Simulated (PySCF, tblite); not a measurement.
# C₃H₈BPS: geometry, infrared bands and NMR shifts

Aim: predict the infrared bands and NMR shifts of C₃H₈BPS (`C#CCS[BH2-][PH3+]`).

Computed with tblite 0.8.0 and PySCF 2.14.0, with density-fitted response routines of our own, on a single molecule in the gas phase. Atoms are numbered from 0 throughout.

### Step 1. The starting structure

14 atoms, charge 0, multiplicity 1; geometry from: force field or distance geometry start.

Bonds of the start (Å): C0–C1 1.21, C1–C2 1.47, C2–S3 1.79, S3–B4 1.86, B4–P5 1.89, C0–H6 1.08, C2–H7 1.11, C2–H8 1.11, B4–H9 1.21, B4–H10 1.19, P5–H11 1.42, P5–H12 1.40, P5–H13 1.41.

### Step 2. Optimising the geometry with GFN2-xTB

What the job is given:

```
{"job": {"kind": "relax", "xc": "GFN2-xTB", "basis": "xTB"}, "charge": 0, "multiplicity": 1}
C      2.192500     1.234200    -0.616300
C      1.946500     0.322200     0.137900
C      1.679800    -0.792200     1.066600
S      0.077300    -0.660700     1.856100
B     -1.400900    -0.874800     0.748000
P     -1.780900     0.760100    -0.121500
H      2.387300     2.065000    -1.283000
H      1.797800    -1.712500     0.460400
H      2.462700    -0.819700     1.855700
H     -2.324700    -1.229100     1.440800
H     -1.283500    -1.742200    -0.065500
H     -2.413200     0.422400    -1.344600
H     -0.662400     1.576900    -0.315700
H     -2.678800     1.449900     0.718800
```

Started as:

```
> OMP_NUM_THREADS=1 python probes_run.py task.json out
```

One launch serves the whole session: the jobs run in the order shown.

The program printed:

```text
step      E/eV     max force
  0    -473.50156    2.104
  1    -473.69269    1.051
  2    -473.88414    1.168
  3    -473.90461    3.903
  4    -474.00930    1.130
  5    -474.06211    0.666
  6    -474.09307    0.576
  7    -474.10432    0.364
  8    -474.12503    0.527
  9    -474.14152    0.702
 10    -474.15911    0.468
 11    -474.17225    0.386
 12    -474.18284    0.298
 13    -474.19014    0.306
 14    -474.19579    0.230
 15    -474.20184    0.288
 16    -474.21104    0.347
 17    -474.22377    0.505
 18    -474.23616    0.413
 19    -474.24455    0.231
 20    -474.25048    0.214
 21    -474.25664    0.368
 22    -474.26239    0.365
 23    -474.26626    0.225
 24    -474.26887    0.148
 25    -474.27147    0.212
 26    -474.27419    0.245
 27    -474.27640    0.178
 28    -474.27789    0.105
 29    -474.27913    0.120
 30    -474.28068    0.181
 31    -474.28281    0.197
 32    -474.28537    0.192
 33    -474.28796    0.219
 34    -474.29028    0.184
 35    -474.29253    0.151
 36    -474.29524    0.181
 37    -474.29871    0.266
 38    -474.30287    0.312
 39    -474.30719    0.259
 40    -474.31060    0.198
 41    -474.31256    0.096
 42    -474.31377    0.102
 43    -474.31494    0.166
 44    -474.31603    0.160
 45    -474.31666    0.095
 46    -474.31708    0.053
 47    -474.31754    0.096
 48    -474.31804    0.109
 49    -474.31852    0.071
 50    -474.31891    0.049
 51    -474.31925    0.057
 52    -474.31958    0.078
 53    -474.31990    0.058
 54    -474.32017    0.040
 55    -474.32036    0.030
 56    -474.32047    0.035
 57    -474.32057    0.030
 58    -474.32069    0.042
 59    -474.32084    0.041
 60    -474.32099    0.049
 61    -474.32110    0.039
 62    -474.32120    0.027
 63    -474.32133    0.041
 64    -474.32157    0.072
 65    -474.32195    0.098
 66    -474.32242    0.089
 67    -474.32282    0.058
 68    -474.32311    0.044
 69    -474.32339    0.063
 70    -474.32373    0.076
 71    -474.32403    0.049
 72    -474.32419    0.027
 73    -474.32427    0.021
 74    -474.32434    0.030
 75    -474.32446    0.040
 76    -474.32461    0.044
 77    -474.32475    0.033
 78    -474.32488    0.039
 79    -474.32506    0.053
 80    -474.32538    0.067
 81    -474.32593    0.092
 82    -474.32664    0.092
 83    -474.32718    0.059
 84    -474.32744    0.051
 85    -474.32764    0.052
 86    -474.32792    0.061
 87    -474.32864    0.098
 88    -474.32973    0.113
 89    -474.33075    0.087
 90    -474.33156    0.093
 91    -474.33221    0.101
 92    -474.33280    0.141
 93    -474.33380    0.122
 94    -474.33654    0.174
 95    -474.33689    0.168
 96    -474.33958    0.224
 97    -474.34060    0.310
 98    -474.34152    0.071
 99    -474.34210    0.068
100    -474.34249    0.067
101    -474.34259    0.026
102    -474.34274    0.033
103    -474.34280    0.056
104    -474.34286    0.052
105    -474.34295    0.025
106    -474.34305    0.018
107    -474.34313    0.028
108    -474.34319    0.023
109    -474.34324    0.022
110    -474.34332    0.019
111    -474.34343    0.026
112    -474.34356    0.025
113    -474.34364    0.024
114    -474.34370    0.019
115    -474.34373    0.025
116    -474.34377    0.024
117    -474.34382    0.017
118    -474.34387    0.019
119    -474.34391    0.015
120    -474.34394    0.019
121    -474.34396    0.016
122    -474.34399    0.014
123    -474.34401    0.013
124    -474.34404    0.010
125    -474.34406    0.011
126    -474.34408    0.015
127    -474.34412    0.022
128    -474.34416    0.023
129    -474.34419    0.013
130    -474.34420    0.006
```

Step by step: (not every step is listed)

```csv
step,energy from step 0 (eV),largest force (eV/Å)
0,0.0000,2.1036
1,-0.1911,1.0510
2,-0.3826,1.1684
3,-0.4031,3.9032
4,-0.5077,1.1299
5,-0.5606,0.6664
6,-0.5915,0.5756
7,-0.6028,0.3638
8,-0.6235,0.5267
19,-0.7430,0.2311
30,-0.7791,0.1810
41,-0.8110,0.0957
52,-0.8180,0.0781
63,-0.8198,0.0408
74,-0.8228,0.0299
85,-0.8261,0.0516
96,-0.8380,0.2240
107,-0.8416,0.0279
118,-0.8423,0.0187
125,-0.8425,0.0112
126,-0.8425,0.0149
127,-0.8426,0.0224
128,-0.8426,0.0226
129,-0.8426,0.0133
130,-0.8426,0.0064
```

Close pairs (by a distance rule), those that changed most:

```csv
bond,before (Å),after (Å),change (Å)
S3–B4,1.860,1.921,+0.061
C2–S3,1.791,1.847,+0.056
B4–P5,1.890,1.934,+0.044
C1–C2,1.475,1.437,-0.038
C0–H6,1.083,1.049,-0.033
P5–H13,1.410,1.378,-0.032
B4–H9,1.208,1.182,-0.026
P5–H12,1.399,1.374,-0.024
```

The next job starts from the end point, and lists it.

### Step 3. Infrared spectrum with GFN2-xTB

What the job is given:

```
{"job": {"kind": "ir", "xc": "GFN2-xTB", "basis": "xTB"}, "charge": 0, "multiplicity": 1}
C      1.831369     0.866303    -0.870790
C      1.755783     0.175171     0.106106
C      1.570318    -0.648447     1.268677
S     -0.142194    -0.533607     1.951710
B     -1.199805    -1.074240     0.441583
P     -1.657768     0.752796     0.003096
H      1.959076     1.461586    -1.725597
H      1.752728    -1.697635     1.029959
H      2.229376    -0.330820     2.077383
H     -2.177198    -1.644822     0.782845
H     -0.556589    -1.576739    -0.410955
H     -2.481886     1.258966    -1.016303
H     -0.597101     1.611624    -0.157172
H     -2.286788     1.379390     1.057341
```

The program printed:

```text
mode    cm-1     km/mol
  1      56.7      3.60
  2      97.5      3.82
  3     135.3      7.21
  4     168.2     29.10
  5     210.6      5.68
  6     269.3      1.58
  7     291.7      0.45
  8     398.8      3.02
  9     426.3     11.93
 10     432.3      4.34
 11     540.7      3.32
 12     624.4     18.10
 13     629.6     15.36
 14     633.0      7.87
 15     714.9      5.45
 16     732.0      6.93
 17     851.3      0.38
 18     887.3      2.67
 19     924.9    204.72
 20    1005.1      2.95
 21    1044.8     67.26
 22    1073.5     75.22
 23    1092.6     51.90
 24    1111.2      0.63
 25    1156.8     40.76
 26    1194.6      2.40
 27    1404.2      2.87
 28    2176.8    523.53
 29    2272.7     13.16
 30    2416.5     75.93
 31    2448.6     65.34
 32    2528.9     79.45
 33    2551.7     80.98
 34    2957.1      7.44
 35    2979.8      5.18
 36    3390.0      4.49
```

The strongest bands and the atoms that carry them (share of the mass-weighted mode):

```csv
cm⁻¹,km/mol,atoms
925,204.7,"H9 44 %, H10 35 %, B4 10 %"
1045,67.3,"H12 36 %, H13 31 %, H11 15 %"
1074,75.2,"H12 50 %, H11 25 %, H13 22 %"
2177,523.5,H11 97 %
2416,75.9,H13 92 %
2449,65.3,H12 92 %
2529,79.5,"H9 73 %, H10 23 %"
2552,81.0,"H10 70 %, H9 20 %, B4 10 %"
```

### Step 4. Shielding tensors: PBE0/pcSseg-1

Same as in step 3 but for these lines:

```diff
@@ -1,2 +1,2 @@
-{"job": {"kind": "ir", "xc": "GFN2-xTB", "basis": "xTB"}, "charge": 0, "multiplicity": 1}
+{"job": {"kind": "nmr", "xc": "PBE0", "basis": "pcSseg-1"}, "charge": 0, "multiplicity": 1}
 C      1.831369     0.866303    -0.870790
```

Method: GIAO PBE0/pcSseg-1 NMR shielding, non-relativistic, gas phase.

The program printed:

```text
coarse grid: 12552 points
cycle   1  E = -882.8499539730  dE =  6.329e-01  |g| = 4.051e-01  |ddm| = 3.510e+00
cycle   2  E = -882.8564706965  dE = -6.517e-03  |g| = 3.816e-01  |ddm| = 1.287e+00
cycle   3  E = -882.9014065202  dE = -4.494e-02  |g| = 5.380e-02  |ddm| = 6.253e-01
cycle   4  E = -882.9020186176  dE = -6.121e-04  |g| = 2.307e-02  |ddm| = 8.921e-02
cycle   5  E = -882.9021345543  dE = -1.159e-04  |g| = 1.146e-02  |ddm| = 3.558e-02
cycle   6  E = -882.9021632802  dE = -2.873e-05  |g| = 4.105e-03  |ddm| = 1.145e-02
cycle   7  E = -882.9021677198  dE = -4.440e-06  |g| = 5.920e-04  |ddm| = 4.058e-03
final grid: 111480 points
cycle   8  E = -882.9422100247  dE = -3.173e-05  |g| = 7.801e-03  |ddm| = 3.704e-02
cycle   9  E = -882.9422042701  dE =  5.755e-06  |g| = 9.073e-03  |ddm| = 1.827e-02
cycle  10  E = -882.9422261367  dE = -2.187e-05  |g| = 8.656e-04  |ddm| = 1.098e-02
cycle  11  E = -882.9422263079  dE = -1.712e-07  |g| = 3.770e-04  |ddm| = 1.249e-03
cycle  12  E = -882.9422263392  dE = -3.134e-08  |g| = 1.351e-04  |ddm| = 3.690e-04
cycle  13  E = -882.9422263439  dE = -4.709e-09  |g| = 2.348e-05  |ddm| = 1.629e-04
cycle  14  E = -882.9422263441  dE = -1.608e-10  |g| = 6.992e-06  |ddm| = 4.367e-05
converged SCF energy = -882.9422263441

GIAO shielding tensors (ppm)
atom      isotropic    diamagn.    paramagn.     s11        s22        s33       span
  0 C      108.891     258.108    -149.217     38.863     45.418    242.391    203.528
  1 C       99.284     264.465    -165.181      0.982      8.799    288.069    287.087
  2 C      161.825     249.734     -87.910    145.670    163.106    176.698     31.028
  3 S      633.407    1057.600    -424.193    495.787    556.876    847.559    351.772
  4 B      135.935     191.668     -55.732    127.681    128.849    151.275     23.595
  5 P      496.010     966.980    -470.970    469.846    476.460    541.724     71.878
  6 H       30.080      34.075      -3.995     24.639     25.779     39.821     15.182
  7 H       28.176      28.232      -0.056     21.871     27.192     35.465     13.594
  8 H       28.626      27.482       1.144     22.074     27.053     36.752     14.678
  9 H       29.254      29.680      -0.426     24.937     28.248     34.577      9.639
 10 H       29.418      29.264       0.154     26.923     27.967     33.363      6.441
 11 H       26.986      28.946      -1.959     21.765     22.143     37.051     15.286
 12 H       27.222      31.315      -4.093     21.435     27.012     33.218     11.783
 13 H       28.195      30.106      -1.910     23.945     25.644     34.998     11.053
```

Wall time 44 s (1 thread of Arm Neoverse N1, shared host); peak memory 0.72 GiB.

Shifts follow as δ = σ(reference) − σ, with reference shieldings (ppm) from runs at the same level and on the same kind of geometry: ¹H TMS 31.72, ¹³C TMS 186.9, ³¹P H3PO4 318.4, ¹¹B BF3·OEt2 100.1, ³³S CS2 504. The references are single molecules in the gas phase, so shifts against H2O, NH3, PH3, H3PO4 or CFCl3 are not on the usual liquid scales and can be off by tens of ppm. Atoms listed in one row are averaged.

```csv
atoms,environment,σ (ppm),δ (ppm),δ scaled to CDCl3
C1,alkyne carbon,99.3,87.6,83.6
C0,terminal alkyne carbon,108.9,78.0,74.2
C2,propargylic sp3 CH2 bonded to S,161.8,25.1,18.2
"H11, H12, H13",hydrogen on a phosphorus bonded to B,27.47,4.25,–
"H7, H8",hydrogen on a propargylic sp3 CH2 bonded to S,28.40,3.32,3.23
"H9, H10","hydrogen on a boron bonded to P, S",29.34,2.38,–
H6,hydrogen on a terminal alkyne carbon,30.08,1.64,1.65
S3,"sulfur bonded to C, B",633,-130,–
B4,"boron bonded to P, S, 2 H",135.9,-35.9,–
P5,"phosphorus bonded to B, 3 H",496.0,-177.6,–
```

The scaled column applies a straight-line fit of computed shieldings to shifts measured in CDCl3, with any fitted terms for Cl, Br or S neighbours (root-mean-square error 0.16 ppm for H, 1.9 ppm for C).

The run also stored atomic charges by several schemes (e):

```csv
atoms,Mulliken,IAO,Hirshfeld,ESP fit
C0,-0.35,-0.27,-0.12,-0.49
C1,0.15,-0.01,-0.03,0.14
C2,-0.23,-0.35,-0.06,-0.44
S3,-0.21,-0.04,-0.07,-0.27
B4,-0.31,-0.52,-0.09,0.01
P5,0.09,0.57,0.27,0.33
```

Mayer bond orders: C0–C1 2.55, C1–C2 1.06, C2–S3 0.99, S3–B4 0.80, B4–P5 0.75.

The fields below are evaluated on a grid from the run's orbitals.

Frontier orbitals at PBE0/pcSseg-1, with the share of their density that lies nearest to each atom:

```csv
orbital,energy (eV),lies on
HOMO,-6.37,S3 72 %
LUMO,0.16,"S3 21 %; C0, C1 about 17 % each; H12 9 %"
```

ELF in a plane through or near 6 of the atoms.

Ten even steps from ' ' (0.00) to '@' (1.00):
```
                                                        
                                                        
                    ..                                  
                **@@@@%%--                              
              ::@@@@@@@@##                              
            ..--%%@@@@@@##..          ..====::          
          ::--++**::::****::    ..  ..##@@@@@@**        
          --++####----####::  ..----==@@@@@@@@@@::      
          ::==##%%####%%**    ::++====%%@@@@@@##..      
            ::==**++++++::    --####++++**++--..        
              ..--++++::  ..::--##@@@@%%==..            
            --##@@%%**::  ::==..==::++--..              
          ::##@@@@@@%%....--++::..##@@@@##..            
          ..++@@@@%%--  ..::----##@@@@@@@@##..          
              ..::      ......  --@@@@@@@@++..          
                        ....      ++%%@@**..            
                                                        
                                                        
                                                        
                                                        
```
The map spans 10.8 Å across and 10.7 Å up, centred on the molecule. Atoms in the plane (x, y in Å): C0 (-1.5, 1.8), B4 (1.0, -1.1), H6 (-1.5, 2.8), H7 (-2.1, -1.4), H9 (1.8, -1.9), H11 (2.8, 1.3).

On the surface of density 0.002 e/bohr³ the electrostatic potential runs from -1.24 V near S3 to 1.47 V near H6.

### Step 5. What came out

```
                                                              quantity                       value
                             strongest single infrared mode (GFN2-xTB)       2177 cm⁻¹, 524 km/mol
                                          zero-point energy (GFN2-xTB)               59.8 kcal/mol
                                ¹³C shifts against TMS (PBE0/pcSseg-1)        87.6, 78.0, 25.1 ppm
¹H shifts against TMS (PBE0/pcSseg-1, means over atoms taken as alike)  4.25, 3.32, 2.38, 1.64 ppm
                                ³³S shifts against CS2 (PBE0/pcSseg-1)                    -130 ppm
                           ¹¹B shifts against BF3·OEt2 (PBE0/pcSseg-1)                   -35.9 ppm
                              ³¹P shifts against H3PO4 (PBE0/pcSseg-1)                  -177.6 ppm
                                 surface potential, least and greatest          -1.24 V and 1.47 V
```

In words: Relaxing lowered the energy by 0.843 eV in 130 steps; the close pair that moved most is S3–B4, from 1.860 to 1.921 Å. All 36 modes are real, so the xTB geometry is a minimum. The strongest single mode, at 2177 cm⁻¹, moves mainly H11. GFN2-xTB is a fitted tight-binding method: band positions and strengths are rough. Its intensities can rank the bands wrongly. At PBE0/pcSseg-1: The largest span, 352 ppm, is at S3, where the paramagnetic term is -424 ppm.
